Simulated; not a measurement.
# Sr2YbSb: what a guessed cell relaxes into, part 3 of 3

Where does this trial cell of Sr2YbSb go when cell and atoms are let free?

DFT PBE, scalar-relativistic, plane waves, PAW. Earlier steps stand in the parts before.

## Step 4: Spin check on a coarse mesh

File input.yaml:

```yaml
crystal:
  lattice:
    - [6.027886212, 0.0, 0.0]
    - [-3.013943106, 5.2203025908, 0.0]
    - [0.0, 0.0, 5.9554472894]
  atoms:
    - { symbol: Sr, position: [0.3333333333, 0.6666666667, 0.0] }
    - { symbol: Sr, position: [0.6666666667, 0.3333333333, 0.0] }
    - { symbol: Yb, position: [0.0, 0.0, 0.5], spin: 1.0 }
    - { symbol: Sb, position: [0.0, 0.0, 0.0] }
basis:
  ecutwfc: 420
kpoints:
  mp_grid: { grid: [3, 3, 4] }
hamiltonian:
  xc: pbe
scf:
  occupations: { method: gaussian, width: 0.1 }
  lower_state_search: "off"
output:
  forces: true
  stress: true
  eigenvalues: true
  populations: true
magnetization:
  spin_polarized: true
```

On the command line:

```console
$ dft run input.yaml --threads 1 --pin off --max-ram 2560MiB --backend cpu --events-out ev --progress --plain --runs-dir out
```

Output (excerpt; [...] marks lines left out):

```text
[...]
SCF converged after 32 iterations
Magnetization: -0.0003 μB (29.4999 up, 29.5001 down)
Absolute magnetization: 0.0003 μB (∫|ρ↑−ρ↓|, with the PAW one-centre terms)
Spin contamination: 0.0000 ħ² per cell (⟨S²⟩ above its minimum at these occupations)
[...]
        0.483738       0.000000       0.000000
        0.000000       0.483738       0.000000
        0.000000       0.000000      -0.112010
  P = ⅓ Tr σ = 0.2852 GPa (2.852 kbar)
--- Band table (eV; the first three rows and the last of 18) ---
[...]
--- Löwdin populations: 4 sites ---
  site symbol       q [e]    m [muB]
     0     Sr      8.7307    -0.0001
     1     Sr      8.7307    -0.0001
     2     Yb     24.3920    -0.0001
     3     Sb     16.0546     0.0000
  spilling = 0.018506 (of n_electrons = 59.000000)
```

Run time: 14 s. Hardware: 1 thread of Intel Xeon 6975P-C (Granite Rapids), shared host; peak memory 0.54 GiB.

Site by site:

```
atom  Löwdin electrons
 Sr1              8.73
 Sr2              8.73
 Yb3             24.39
 Sb4             16.05
```

The Löwdin counts miss 1.09 of the 59 electrons, which the atomic orbitals do not span, so they are no charges.

The same cell is solved with trial moments on Yb. The largest site moment that stays is 0.00 μB and the cell's total 0.00 μB. The workflow keeps spin only above 0.25 μB on a site, so the next run goes without spin.

## Step 5: Full relaxation

The end of the coarse run is made exact in the group found at a tolerance of 0.06 Å and reduced to its primitive cell.

File input.yaml:

```yaml
crystal:
  lattice:
    - [6.027886212, 0.0, 0.0]
    - [-3.013943106, 5.2203025908, 0.0]
    - [0.0, 0.0, 5.9554472894]
  atoms:
    - { symbol: Sr, position: [0.3333333333, 0.6666666667, 0.0] }
    - { symbol: Sr, position: [0.6666666667, 0.3333333333, 0.0] }
    - { symbol: Yb, position: [0.0, 0.0, 0.5] }
    - { symbol: Sb, position: [0.0, 0.0, 0.0] }
basis:
  ecutwfc: 420
kpoints:
  mp_grid: { grid: [12, 12, 8] }
hamiltonian:
  xc: pbe
scf:
  occupations: { method: gaussian, width: 0.1 }
output:
  forces: true
  stress: true
  eigenvalues: true
relax:
  adjacent_minimum: "off"
  f_tol: 0.01
  max_steps: 80
  cell: { stress_tol: 0.05 }
```

On the command line:

```console
$ dft run input.yaml --threads 1 --pin off --max-ram 2560MiB --backend cpu --events-out ev --progress --plain --runs-dir out
```

Output (excerpt; [...] marks lines left out):

```text
Warning: RAYON_NUM_THREADS=1 ignored (pool sized by the plan → 1); use --threads N
[...]
[... 5 set-up lines as earlier in the session ...]
[...]
Crystal: 4 atoms, lattice volume = 187.402 Å³
[...]
  cell:  # Å, volume = 189.2636 Å³
    - [6.060512926788783, 0.0, 0.0]
    - [-3.0302564633943914, 5.248558154563065, 0.0]
    - [0.0, 0.0, 5.950009055412735]
  atoms:
    - { symbol: Sr, position: [0.33333333333333337, 0.6666666666666669, 0.0] }
    - { symbol: Sr, position: [0.6666666666666667, 0.33333333333333337, 0.0] }
    - { symbol: Yb, position: [6.929615909358446e-35, -1.9022989765630987e-34, 0.5] }
    - { symbol: Sb, position: [-1.6552460983542003e-34, -6.879020541511004e-35, 0.0] }
```

Wall time 92 s (1 thread of Intel Xeon 6975P-C (Granite Rapids), shared host); peak memory 0.79 GiB.

The steps of the relaxation:

| step | E - E(step 1) (eV/cell) | largest force component (eV/Å) | pressure (GPa) | volume (Å³) |
| --- | --- | --- | --- | --- |
| 1 | 0.0000 | 0.0000 | 0.16 | 187.40 |
| 2 | -0.0010 | 0.0000 | 0.06 | 188.43 |
| 3 | -0.0013 | 0.0000 | 0.00 | 189.26 |
| 4 | -0.0015 | 0.0000 | 0.00 | 189.26 |

Step 1 is the start. Step 4 repeats the geometry before it on a plane-wave basis chosen anew for that cell, so its energy need not be comparable with the rows above.

|  | before | after | change |
| --- | --- | --- | --- |
| a (Å) | 6.028 | 6.061 | +0.5 % |
| b (Å) | 6.028 | 6.061 | +0.5 % |
| c (Å) | 5.955 | 5.950 | -0.1 % |
| volume (Å³/atom) | 46.85 | 47.32 | +1.0 % |
| shortest distance (Å) | 2.978 | 2.975 | -0.1 % |
| space group (0.01 Å) | P6/mmm | P6/mmm | same |

The run keeps the 24 symmetry operations of the start, so it could not have lowered the symmetry.

## Step 6: Results

This closing draws on all 3 parts. Changes of volume or cell count from the first structure of part 1.

```
                              quantity                                                                       value
symmetry at the end (tolerance 0.05 Å)                                                space group P6/mmm (No. 191)
                     conventional cell  a = 6.061 Å, b = 6.061 Å, c = 5.950 Å, α = 90.00°, β = 90.00°, γ = 120.00°
                                volume                                                               47.32 Å³/atom
              energy over the elements                                                               -0.19 eV/atom
                       gap on the mesh                                                                none (metal)
```

In words: The space group P6/mmm (No. 191) is kept, and the volume per atom grows by 36.3 % from the first guess. A negative formation energy is needed for stability but isn't enough; other structures and compounds were not set against it here. No finished test with a distortion of lower symmetry is shown, so the end may be a saddle point. Spin-orbit coupling is left out for Sb, Yb. Where the f shell of Ce or Yb is open, it has no Hubbard U here, which places its levels poorly. Other magnetic orders were not searched.
